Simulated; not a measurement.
# C₂H₅NOSi: ring puckering

Method: RKS PBE0-D4/def2-SVP; program: unnamed code.

**1. The system as given**

SMILES `N=C1CO[SiH2]1`, 10 atoms, charge 0, spin multiplicity 1.

Atoms are counted from 1 here; the program's logs count them from 0.

Bond lengths: N1–C2 1.272 Å, N1–H6 1.042 Å, C2–C3 1.542 Å, C2–Si5 1.919 Å, C3–O4 1.444 Å, C3–H7 1.116 Å, C3–H8 1.116 Å, O4–Si5 1.721 Å, Si5–H9 1.505 Å, Si5–H10 1.505 Å. Angles: C2–N1–H6 110.6°, N1–C2–C3 134.5°, N1–C2–Si5 140.1°, C3–C2–Si5 85.5°, C2–C3–O4 100.3°, C2–C3–H7 112.5°, C2–C3–H8 112.9°, O4–C3–H7 111.5°, O4–C3–H8 111.5°, H7–C3–H8 108.0°, C3–O4–Si5 96.3°, C2–Si5–O4 77.9°, C2–Si5–H9 119.2°, C2–Si5–H10 119.4°, O4–Si5–H9 114.1°, O4–Si5–H10 114.2°, H9–Si5–H10 108.9°.

Geometry (Å):

```mol
C2H5NOSi
  3D, bonds by distance, orders not assigned

 10 10  0  0  0  0  0  0  0  0999 V2000
   -1.9597   -0.4244   -0.1339 N   0  0
   -0.7122   -0.1868   -0.0653 C   0  0
    0.1445    0.9033    0.6087 C   0  0
    1.4648    0.4855    0.1985 O   0  0
    0.9578   -0.9007   -0.6856 Si  0  0
   -2.4994    0.2935    0.3936 H   0  0
    0.0419    0.9016    1.7202 H   0  0
   -0.0929    1.9301    0.2413 H   0  0
    1.4537   -2.2043   -0.1210 H   0  0
    1.2845   -0.8491   -2.1534 H   0  0
  1  2  8  0
  1  6  8  0
  2  3  8  0
  2  5  8  0
  3  4  8  0
  3  7  8  0
  3  8  8  0
  4  5  8  0
  5  9  8  0
  5 10  8  0
M  END
```

This geometry comes from a loose relaxation at PBE in a small basis, which is not shown.

**3. Plan of the scan**

- ring dihedral C3–O4–Si5–C2: 9 values from −40 to 40 °
- dihedral H6–N1–C2–C3: 10 values from −180 to 144 °, periodic

Energies count from the relaxed molecule at the same level. Points are written as (first, second).

(The set-up runs are not shown.)

**4. Grid point (−30°, −144°)**

input.yaml

```yaml
crystal:
  periodic: [false, false, false]
  atoms:
    - { symbol: "N", position_ang: [-1.654006, 0.143316, -0.212366] }
    - { symbol: C, position_ang: [-0.727959, -0.340997, 0.492388] }
    - { symbol: C, position_ang: [0.169813, 0.89238, 0.336893] }
    - { symbol: O, position_ang: [1.50186, 0.379334, 0.298481] }
    - { symbol: Si, position_ang: [0.733948, -0.821016, -0.630764] }
    - { symbol: H, position_ang: [-2.450246, -0.246265, 0.312025] }
    - { symbol: H, position_ang: [0.10372, 1.227162, 1.392784] }
    - { symbol: H, position_ang: [-0.177842, 1.715142, -0.311543] }
    - { symbol: H, position_ang: [1.441139, -2.119401, -0.453153] }
    - { symbol: H, position_ang: [0.321233, -0.611306, -2.037374] }
basis:
  gaussian: { orbitals: def2-SVP }
hamiltonian:
  xc: pbe0
  dispersion: d4
output:
  forces: true
relax:
  f_tol: 0.02
  max_steps: 50
  escape_saddle: false
  constraints: [{ sites: [2, 3, 4, 1] }, { sites: [5, 0, 1, 2] }]
scf:
  lower_state_search: "off"
```

Launch:

```sh
dft run input.yaml --threads 1 --pin off --max-ram 2560MiB --backend cpu --events-out ev --progress --plain --runs-dir out
```

Q: Estimate wall time and peak memory on 1 thread of Arm Neoverse V2, shared host.

About 16 s, with a peak of 0.18 GiB.
